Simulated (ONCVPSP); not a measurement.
# Lu: an ONCV potential and its near relatives

Aim: generate and test one potential in full, then change a few of its settings and see what happens to hardness, ghosts and transferability.

The numbers are computed with ONCVPSP 4.0.1 (PBE, fully relativistic, spin-unpolarised reference atom).

1 further run of the same task is left out (set aside as unsound or not needed).

## (1) Settings

The settings as typed:

```json
{
  "element": "lutetium (Lu, Z = 71)",
  "type": "optimised norm-conserving Vanderbilt (ONCV)",
  "frozen core": "[Kr]",
  "valence charge": "35",
  "reference configuration": "4d10 4f14 5s2 5p6 5d1 (charge +2)",
  "partial waves": "5s: rc 1.60 bohr, ncon 3, nbas 7, qcut 8.4 1/bohr, 2 projectors, debl 1.8 Ha; 5p: rc 1.90 bohr, ncon 4, nbas 7, qcut 6.6 1/bohr, 2 projectors, debl 3 Ha; 4d+5d: rc 0.75 bohr, ncon 5, nbas 9, qcut 21.5 1/bohr, 2 projectors; 4f: rc 0.85 bohr, ncon 4, nbas 9, qcut 21.1 1/bohr, 3 projectors, debl 3.4 Ha",
  "local potential": "polynomial inside 0.55 bohr (lpopt 5, dvloc0 2 Ha)",
  "core correction": "Teter function, fcfact 3.25, rcfact 1.2"
}
```

The nodes and maxima of the atom's own shells, from an earlier all-electron run, set the scale for the radii.

All-electron outer shells of the reference configuration (PBE, scalar-relativistic, ld1.x):

```tsv
shell	level (eV)	outermost node (bohr)	outermost maximum (bohr)
4d	-206.61	0.23	0.48
5s	-75.77	0.57	1.04
5p	-46.33	0.61	1.19
4f	-24.31	–	0.47
6s	-16.48	1.40	2.79
5d	-15.06	0.68	1.73
6p	-11.40	1.68	3.49
```

## (2) The first potential

Lu.dat

```
# ATOM AND REFERENCE CONFIGURATION
# atsym  z   nc   nv     iexc    psfile
  Lu 71.00    8    5        4      upf
#
#   n    l    f
    1    0    2.00
    2    0    2.00
    2    1    6.00
    3    0    2.00
    3    1    6.00
    3    2   10.00
    4    0    2.00
    4    1    6.00
    4    2   10.00
    4    3   14.00
    5    0    2.00
    5    1    6.00
    5    2    1.00
#
# PSEUDOPOTENTIAL AND OPTIMIZATION
# lmax
    3
#
#   l,   rc,      ep,       ncon, nbas, qcut
    0    1.60    0.00    3    7    8.40
    1    1.90    0.00    4    7    6.60
    2    0.75    0.00    5    9   21.50
    3    0.85    0.00    4    9   21.10
#
# LOCAL POTENTIAL
# lloc, lpopt,  rc(5),   dvloc0
    4    5    0.55    2.00
#
# VANDERBILT-KLEINMAN-BYLANDER PROJECTORs
# l, nproj, debl
    0    2    1.80
    1    2    3.00
    2    2    3.30
    3    3    3.40
#
# MODEL CORE CHARGE
# icmod, fcfact, rcfact
    3    3.25    1.20
#
# LOG DERIVATIVE ANALYSIS
# epsh1, epsh2, depsh
   -9.00    5.00    0.04
#
# OUTPUT GRID
# rlmax, drl
    6.00    0.01
#
# TEST CONFIGURATIONS
# ncnf
    4
# nvcnf
#   n    l    f
    6
    4    2   10.00
    4    3   14.00
    5    0    2.00
    5    1    6.00
    5    2    1.00
    6    0    2.00
#
    6
    4    2   10.00
    4    3   14.00
    5    0    2.00
    5    1    6.00
    5    2    1.00
    6    0    1.00
#
    5
    4    2   10.00
    4    3   14.00
    5    0    2.00
    5    1    6.00
    5    2    0.00
#
    7
    4    2   10.00
    4    3   14.00
    5    0    2.00
    5    1    6.00
    5    2    0.00
    6    0    2.00
    6    1    1.00
#
```

Run with:

```sh
$ oncvpspr.x < Lu.dat > Lu.out
```

What the program wrote to Lu.out (without the consistency checks and plot data):

```text
ONCVPSP  (Optimized Norm-Conservinng Vanderbilt PSeudopotential)
relativistic version 4.0.1

#   n    l    f        energy (Ha)
    1    0    2.00    -2.3217983D+03
    2    0    2.00    -3.9541945D+02
    2    1    6.00    -3.3632359D+02    -3.7739556D+02
    3    0    2.00    -9.0022992D+01
    3    1    6.00    -7.3299017D+01    -8.2059667D+01
    3    2   10.00    -5.7888922D+01    -5.9801318D+01
    4    0    2.00    -1.8352931D+01
    4    1    6.00    -1.3118911D+01    -1.5111789D+01
    4    2   10.00    -7.4316068D+00    -7.7953757D+00
    4    3   14.00    -8.6703531D-01    -9.2304425D-01
    5    0    2.00    -2.7791494D+00
    5    1    6.00    -1.6301115D+00    -1.8839952D+00
    5    2    1.00    -5.4649880D-01    -5.6366059D-01

Reference configufation results
  iterations    33
  all-electron total energy (Ha)   -1.45803294D+04

Begin loop to  construct optimized pseudo wave functions
and semi-local pseudopoentials for all angular momenta

WARNING wellstate: negative energy specified for n= 6 l=  0
WARNING scattering state with energy  0.25000000
WARNING will be used for the first projector

   Wellstate for l =  0  n =  7 kap= -1
     eigenvalue =   0.2500
     asymptotic potential =   0.7500
     half-point radius =  4.1096

Calculating optimized projector #   1

 for l=   0

    Fraction of norm inside rc  0.865086
    Optimizing pswf for qcut=   8.39 a_B^-1,  ecut=  35.21 Ha
    Residual kinetic energy error=  4.67D-07 Ha

    Energy error per electron        Cutoff
         Ha          eV             Ha
         0.01000     0.27211       18.44
         0.00100     0.02721       23.47
         0.00010     0.00272       27.56
         0.00001     0.00027       30.73

Calculating optimized projector #   2

 for l=   0

    Fraction of norm inside rc  0.039879
    Optimizing pswf for qcut=   8.39 a_B^-1,  ecut=  35.21 Ha
    Residual kinetic energy error=  1.63D-07 Ha

    Energy error per electron        Cutoff
         Ha          eV             Ha
         0.01000     0.27211       14.92
         0.00100     0.02721       21.11
         0.00010     0.00272       25.88
         0.00001     0.00027       29.68

   Wellstate for l =  1  n =  7 kap= -2
     eigenvalue =   1.3699
     asymptotic potential =   1.8699
     half-point radius =  3.2449

Calculating optimized projector #   1

 for l=   1

    Fraction of norm inside rc  0.840843
    Optimizing pswf for qcut=   6.59 a_B^-1,  ecut=  21.74 Ha
    Residual kinetic energy error=  5.99D-06 Ha

    Energy error per electron        Cutoff
         Ha          eV             Ha
         0.01000     0.27211        6.56
         0.00100     0.02721       13.16
         0.00010     0.00272       17.88
         0.00001     0.00027       20.91

Calculating optimized projector #   2

 for l=   1

    Fraction of norm inside rc  0.079964
    Optimizing pswf for qcut=   6.59 a_B^-1,  ecut=  21.74 Ha
    Residual kinetic energy error=  4.91D-05 Ha

    Energy error per electron        Cutoff
         Ha          eV             Ha
         0.01000     0.27211        6.75
         0.00100     0.02721       15.01
         0.00010     0.00272       20.32
         0.00001     0.00027       41.36

   Wellstate for l =  1  n =  7 kap=  1
     eigenvalue =   1.1160

Calculating optimized projector #   1

 for l=   1

    Fraction of norm inside rc  0.893251
    Optimizing pswf for qcut=   6.59 a_B^-1,  ecut=  21.74 Ha
    Residual kinetic energy error=  2.93D-06 Ha

    Energy error per electron        Cutoff
         Ha          eV             Ha
         0.01000     0.27211        7.98
         0.00100     0.02721       10.06
         0.00010     0.00272       13.42
         0.00001     0.00027       19.63

Calculating optimized projector #   2

 for l=   1

    Fraction of norm inside rc  0.098107
    Optimizing pswf for qcut=   6.59 a_B^-1,  ecut=  21.74 Ha
    Residual kinetic energy error=  4.85D-05 Ha

    Energy error per electron        Cutoff
         Ha          eV             Ha
         0.01000     0.27211        7.48
         0.00100     0.02721        9.90
         0.00010     0.00272       19.99
         0.00001     0.00027       44.37

Calculating optimized projector #   1

 for l=   2

    Fraction of norm inside rc  0.840695
    Optimizing pswf for qcut=  21.50 a_B^-1,  ecut= 231.08 Ha
    Residual kinetic energy error=  8.41D-07 Ha

    Energy error per electron        Cutoff
         Ha          eV             Ha
         0.01000     0.27211      122.45
         0.00100     0.02721      147.07
         0.00010     0.00272      167.40
         0.00001     0.00027      183.92

Calculating optimized projector #   2

 for l=   2

    Fraction of norm inside rc  0.021747
    Optimizing pswf for qcut=  21.50 a_B^-1,  ecut= 231.08 Ha
    Residual kinetic energy error=  2.55D-08 Ha

    Energy error per electron        Cutoff
         Ha          eV             Ha
         0.01000     0.27211       91.37
         0.00100     0.02721      122.25
         0.00010     0.00272      149.49
         0.00001     0.00027      173.08

Calculating optimized projector #   1

 for l=   2

    Fraction of norm inside rc  0.854949
    Optimizing pswf for qcut=  21.50 a_B^-1,  ecut= 231.08 Ha
    Residual kinetic energy error=  5.86D-07 Ha

    Energy error per electron        Cutoff
         Ha          eV             Ha
         0.01000     0.27211      127.83
         0.00100     0.02721      153.57
         0.00010     0.00272      174.98
         0.00001     0.00027      192.64

Calculating optimized projector #   2

 for l=   2

    Fraction of norm inside rc  0.022542
    Optimizing pswf for qcut=  21.50 a_B^-1,  ecut= 231.08 Ha
    Residual kinetic energy error=  3.09D-08 Ha

    Energy error per electron        Cutoff
         Ha          eV             Ha
         0.01000     0.27211       96.08
         0.00100     0.02721      128.17
         0.00010     0.00272      156.38
         0.00001     0.00027      180.84

   Wellstate for l =  3  n =  6 kap= -4
     eigenvalue =   2.5330
     asymptotic potential =   3.0330
     half-point radius =  2.6288

   Wellstate for l =  3  n =  7 kap= -4
     eigenvalue =   5.9330
     asymptotic potential =   6.4330
     half-point radius =  2.3890

Calculating optimized projector #   1

 for l=   3

    Fraction of norm inside rc  0.717208
    Optimizing pswf for qcut=  21.12 a_B^-1,  ecut= 222.94 Ha
    Residual kinetic energy error=  3.58D-06 Ha

    Energy error per electron        Cutoff
         Ha          eV             Ha
         0.01000     0.27211      161.56
         0.00100     0.02721      183.46
         0.00010     0.00272      200.66
         0.00001     0.00027      215.66

Calculating optimized projector #   2

 for l=   3

    Fraction of norm inside rc  0.029162
    Optimizing pswf for qcut=  21.12 a_B^-1,  ecut= 222.94 Ha
    Residual kinetic energy error=  1.10D-06 Ha

    Energy error per electron        Cutoff
         Ha          eV             Ha
         0.01000     0.27211      137.71
         0.00100     0.02721      168.05
         0.00010     0.00272      190.66
         0.00001     0.00027      208.14

[... 193 lines left out ...]
   2   2   0.7540538   0.7769485  -0.5636606   0.0002082   1.0009328   1.0007230

   3  -4   0.8549878   0.8809471  -0.8670353  -0.0007081   1.0003936   1.0000508
   3   3   0.8549878   0.8809471  -0.9230442  -0.0002579   1.0004848   0.9999585
   3  -4   0.8549878   0.8809471   2.5329647  -0.0002582   1.0008052   1.0008052
   3   3   0.8549878   0.8809471   2.5289351  -0.0001413   1.0008379   1.0008379
   3  -4   0.8549878   0.8809471   5.9329647   0.0003416   1.0010649   1.0010649
   3   3   0.8549878   0.8809471   5.9290314   0.0004875   1.0010261   1.0010261

Diagnostic tests using Vanderbilt-Kleinman-Bylander pseudopotentials
  relativistic with scalar and spin-orbit non-local projectors

   l  kap   rcore       rmatch      e in        delta e    norm test   slope test

   0  -1   1.6023150   1.6509648  -2.7791494  -0.0000023   1.0001621   1.0001672
   0  -1   1.6023150   1.6509648   0.2500000   0.0000447   1.0004245   1.0004245

   1  -2   1.9058527   1.9637186  -1.6301115  -0.0000193   1.0001070   1.0001071
   1   1   1.9058527   1.9637186  -1.8839952  -0.0000145   1.0001298   1.0001217
   1  -2   1.9058527   1.9637186   1.3698885   0.0000434   1.0002601   1.0002601
   1   1   1.9058527   1.9637186   1.3232999   0.0000408   1.0002299   1.0002299

   2  -3   0.7540538   0.7769485  -7.4316068  -0.0004452   1.0005680   1.0007027
   2   2   0.7540538   0.7769485  -7.7953757  -0.0001314   1.0006218   1.0006156
   2  -3   0.7540538   0.7769485  -0.5464988   0.0000722   1.0005209   1.0003579
   2   2   0.7540538   0.7769485  -0.5636606   0.0002037   1.0008843   1.0007147

   3  -4   0.8549878   0.8809471  -0.8670353  -0.0005663   1.0004046   1.0001489
   3   3   0.8549878   0.8809471  -0.9230442  -0.0001810   1.0004866   1.0000046
   3  -4   0.8549878   0.8809471   2.5329647  -0.0001918   1.0008185   1.0008185
   3   3   0.8549878   0.8809471   2.5289351  -0.0001222   1.0008548   1.0008548
   3  -4   0.8549878   0.8809471   5.9329647   0.0003962   1.0010573   1.0010573
   3   3   0.8549878   0.8809471   5.9290314   0.0004171   1.0010331   1.0010331

Ghost test for J = L + 1/2

 Testing for bound ghosts
   n   l    E NL Schr. Eq   E Basis Diag.   E Cutoff

       0                      -48.475551     73.78  WARNING - GHOST(-)
   1   0       -2.779152       -2.779094     73.78

       1                      -16.423569     61.60  WARNING - GHOST(-)
   2   1       -1.630115       -1.630080     61.60

   3   2       -7.431518       -7.431410    781.67
   4   2       -0.546421        0.283886    781.67

   4   3       -0.867743       -0.854912    835.43

 Testing for highly-localized positive-energy ghosts
       l    <radius>/rc     E Basis Diag.   E Cutoff

       0        0.484007        6.290149     73.78  WARNING - GHOST(+)

Ghost test for J = L - 1/2

 Testing for bound ghosts
   n   l    E NL Schr. Eq   E Basis Diag.   E Cutoff

       0                      -48.475551     73.78  WARNING - GHOST(-)
   1   0       -2.779152       -2.779094     73.78

       1                      -14.123109     61.60  WARNING - GHOST(-)
   2   1       -1.883995       -1.883943     61.60

   3   2       -7.794979       -7.794887    781.67
   4   2       -0.563452        0.220389    781.67

   4   3       -0.923302       -0.912074    835.43

 Testing for highly-localized positive-energy ghosts
       l    <radius>/rc     E Basis Diag.   E Cutoff

       0        0.484007        6.290149     73.78  WARNING - GHOST(+)

Test configuration 0

   n   l kap    f        eae           eps        diff
   1   0  -1  2.0000-2321.79832479
   2   0  -1  2.0000 -395.41945319
   2   1  -2  4.0000 -336.32359332
   2   1   1  2.0000 -377.39556427
   3   0  -1  2.0000  -90.02299178
   3   1  -2  4.0000  -73.29901748
   3   1   1  2.0000  -82.05966732
   3   2  -3  6.0000  -57.88892160
   3   2   2  4.0000  -59.80131751
   4   0  -1  2.0000  -18.35293057
   4   1  -2  4.0000  -13.11891088
   4   1   1  2.0000  -15.11178912
   4   2  -3  6.0000   -7.43160684   -7.43151816    8.87E-05
   4   2   2  4.0000   -7.79537573   -7.79497933    3.96E-04
   4   3  -4  8.0000   -0.86703531   -0.86774344   -7.08E-04
   4   3   3  6.0000   -0.92304425   -0.92330210   -2.58E-04
   5   0  -1  2.0000   -2.77914941   -2.77915167   -2.26E-06
   5   1  -2  4.0000   -1.63011147   -1.63011458   -3.11E-06
   5   1   1  2.0000   -1.88399518   -1.88399479    3.84E-07
   5   2  -3  0.6000   -0.54649880   -0.54642100    7.78E-05
   5   2   2  0.4000   -0.56366059   -0.56345239    2.08E-04

    Total energies and differences
      AE_ref= -1.45803294E+04  AE_tst= -1.45803294E+04  dif=  0.00E+00
      PS_ref= -6.91879917E+02  PS_tst= -6.91879917E+02  dif=  2.27E-13
      PSP excitation error= -2.27E-13

Test configuration 1

psatom_r: WARNING lschvkbb convergence error n,l,kap,iter=   4   2  -3

3
ea(ii),et,emin,emax -8.150604E-02 -7.335544E-02 -7.335544E-02 -7.335544E-02

psatom_r: WARNING lschvkbb convergence error n,l,kap,iter=   3   2  -3

4
ea(ii),et,emin,emax -6.906032E+00 -6.215429E+00 -6.215429E+00 -6.215429E+00

psatom_r: WARNING lschvkbb convergence error n,l,kap,iter=   4   3  -4

4
ea(ii),et,emin,emax -3.421039E-01 -3.078935E-01 -3.078935E-01 -3.078935E-01

psatom_r: WARNING lschvkbb convergence error n,l,kap,iter=   1   0  -1

4
ea(ii),et,emin,emax -2.251931E+00 -2.026738E+00 -2.026738E+00 -2.026738E+00

psatom_r: WARNING lschvkbb convergence error n,l,kap,iter=   2   1  -2

4
ea(ii),et,emin,emax -1.105276E+00 -9.947480E-01 -9.947480E-01 -9.947480E-01

psatom_r: WARNING lschvkbb convergence error n,l,kap,iter=   4   2  -3

4
ea(ii),et,emin,emax -8.150604E-02 -7.335544E-02 -7.335544E-02 -7.335544E-02

psatom_r: WARNING lschvkbb convergence error n,l,kap,iter=   2   0  -1

4
ea(ii),et,emin,emax -1.843839E-01 -1.659455E-01 -1.659455E-01 -1.659455E-01
run_config_r: WARNING for fully non-local PS atom,
 WARNING no output for configuration 2

Test configuration 2

   n   l kap    f        eae           eps        diff
   1   0  -1  2.0000-2321.50221007
   2   0  -1  2.0000 -395.12561701
   2   1  -2  4.0000 -336.02966918
   2   1   1  2.0000 -377.10145659
   3   0  -1  2.0000  -89.73034922
   3   1  -2  4.0000  -73.00637440
   3   1   1  2.0000  -81.76695569
   3   2  -3  6.0000  -57.59622340
   3   2   2  4.0000  -59.50859386
   4   0  -1  2.0000  -18.05994270
   4   1  -2  4.0000  -12.82577308
   4   1   1  2.0000  -14.81877057
   4   2  -3  6.0000   -7.13841718   -7.13874148   -3.24E-04
   4   2   2  4.0000   -7.50221694   -7.50227003   -5.31E-05
   4   3  -4  8.0000   -0.57406465   -0.57489133   -8.27E-04
   4   3   3  6.0000   -0.63002560   -0.63040949   -3.84E-04
   5   0  -1  2.0000   -2.48543109   -2.48527644    1.55E-04
   5   1  -2  4.0000   -1.33837792   -1.33831702    6.09E-05
   5   1   1  2.0000   -1.59118080   -1.59109754    8.33E-05
   5   2  -3  0.6000   -0.28352433   -0.28348263    4.17E-05
   5   2   2  0.4000   -0.29800785   -0.29785400    1.54E-04
   6   0  -1  1.0000   -0.37516151   -0.37515561    5.90E-06

    Total energies and differences
      AE_ref= -1.45803294E+04  AE_tst= -1.45808174E+04  dif= -4.88E-01
      PS_ref= -6.91879917E+02  PS_tst= -6.92367905E+02  dif= -4.88E-01
      PSP excitation error= -2.02E-05

Test configuration 3

   n   l kap    f        eae           eps        diff
   1   0  -1  2.0000-2322.23575682
   2   0  -1  2.0000 -395.85833373
   2   1  -2  4.0000 -336.76260331
   2   1   1  2.0000 -377.83463349
   3   0  -1  2.0000  -90.45726864
   3   1  -2  4.0000  -73.73328183
   3   1   1  2.0000  -82.49416244
   3   2  -3  6.0000  -58.32390928
   3   2   2  4.0000  -60.23642306
   4   0  -1  2.0000  -18.78823131
   4   1  -2  4.0000  -13.55500158
   4   1   1  2.0000  -15.54729577
   4   2  -3  6.0000   -7.86853137   -7.86830660    2.25E-04
   4   2   2  4.0000   -8.23208964   -8.23162894    4.61E-04
   4   3  -4  8.0000   -1.30340092   -1.30404692   -6.46E-04
   4   3   3  6.0000   -1.35957279   -1.35978948   -2.17E-04
   5   0  -1  2.0000   -3.21701614   -3.21651932    4.97E-04
   5   1  -2  4.0000   -2.05488152   -2.05455949    3.22E-04
   5   1   1  2.0000   -2.31490133   -2.31427390    6.27E-04
   5   2  -3  0.0000   -0.91255940   -0.91255940    0.00E+00
   5   2   2  0.0000   -0.93415819   -0.93415819    0.00E+00

    Total energies and differences
      AE_ref= -1.45803294E+04  AE_tst= -1.45795964E+04  dif=  7.33E-01
      PS_ref= -6.91879917E+02  PS_tst= -6.91147013E+02  dif=  7.33E-01
      PSP excitation error=  1.71E-04

Test configuration 4

psatom_r: WARNING lschvkbb convergence error n,l,kap,iter=   3   1  -2

4
ea(ii),et,emin,emax -9.239619E-02 -8.315657E-02 -8.315657E-02 -8.315657E-02
run_config_r: WARNING for fully non-local PS atom,
 WARNING no output for configuration 5
```

Run time: 14 s. Hardware: 1 thread, shared host.

The projector energies used in the s channel were -2.779, 0.250 Ha; the program set a typed value aside.

Densities times 4π (e/bohr³); a dash where the program caps the true core:

```
r (bohr)  pseudo valence  true core  model core
   0.095           4.569          –       656.2
   0.285           176.4      539.4       159.4
   0.475           216.8      103.1       5.151
   0.665           75.79      22.19      0.0136
   0.855           28.34      3.241   0.0002885
   1.045           13.76     0.4177    6.46e-06
   1.235           7.694    0.05169   4.759e-07
   1.425           4.399   0.006344           0
   1.615           2.464  0.0007801           0
   1.805           1.355  9.666e-05           0
   1.995          0.7455  1.217e-05           0
   2.185          0.4155   1.53e-06           0
   2.375          0.2365      2e-07           0
```

## (3) The configuration tests of the same run

2 tests gave no usable energy difference (4d10 4f14 5s2 5p6 5d1 6s2; 4d10 4f14 5s2 5p6 5d0 6s2 6p1).

The tests as a table, with energies relative to 4d10 4f14 5s2 5p6 5d1.

| valence configuration | charge | ΔE all-electron (eV) | error AE − PS (meV) |
| --- | --- | --- | --- |
| 4d10 4f14 5s2 5p6 5d1 6s1 | +1 | -13.279 | -0.5 |
| 4d10 4f14 5s2 5p6 5d0 | +3 | 19.948 | +4.7 |

## (4) Scattering by logarithmic derivatives

Taken from the files of the generation run. The phase is arctan(r·R′/R) of the radial function R, unwrapped, with energies in Ha. A pole is an energy at which the radial function vanishes at the test radius. The pseudo phase is shifted by a multiple of π to meet the all-electron one at the reference energy. Levels narrower than the energy grid can be missing from the poles. The last column is the largest difference on the grid between −0.5 and +0.5 Ha.

| channel | radius (bohr) | reference (Ha) | poles AE | poles PS | window around the reference with phases within 0.05 rad (Ha) | largest difference near zero (rad) |
| --- | --- | --- | --- | --- | --- | --- |
| s | 1.62 | -2.78 | -1.82 | -1.82 | the whole range | 0.000 |
| p3/2 | 1.93 | -1.63 | -0.96 | -0.96 | the whole range | 0.000 |
| p1/2 | 1.93 | -1.88 | -1.38 | -1.38 | the whole range | 0.000 |
| d5/2 | 0.76 | -0.55 | -3.34 | -3.34 | the whole range | 0.000 |
| d3/2 | 0.76 | -0.56 | -3.97 | -3.97 | the whole range | 0.000 |
| f7/2 | 0.87 | -0.87 | 1.66 | 1.66 | the whole range | 0.000 |
| f5/2 | 0.87 | -0.92 | 1.54 | 1.54 | the whole range | 0.000 |

Phases (rad) along the scan:

```
E (Ha)  p1/2 AE  p1/2 PS    s AE    s PS
 -8.96    1.416    1.416   1.360   1.360
 -8.24    1.406    1.406   1.343   1.343
 -7.52    1.395    1.395   1.321   1.321
 -6.80    1.380    1.380   1.290   1.290
 -6.08    1.361    1.361   1.245   1.245
 -5.36    1.336    1.336   1.170   1.170
 -4.64    1.299    1.299   1.014   1.013
 -3.92    1.235    1.234   0.499   0.498
 -3.20    1.086    1.086  -0.903  -0.903
 -2.48    0.279    0.278  -1.412  -1.412
 -1.76   -1.389   -1.389  -1.581  -1.581
 -1.04   -1.665   -1.666  -1.683  -1.683
 -0.32   -1.827   -1.827  -1.773  -1.773
  0.40   -2.077   -2.077  -1.885  -1.885
  1.12   -2.875   -2.876  -2.074  -2.074
  1.84   -4.062   -4.062  -2.517  -2.520
  2.56   -4.415   -4.416  -3.483  -3.497
  3.28   -4.549   -4.550  -4.127  -4.140
  4.00   -4.621   -4.624  -4.372  -4.385
  4.72   -4.671   -4.674  -4.491  -4.507
```

[end of part 1 of 2]
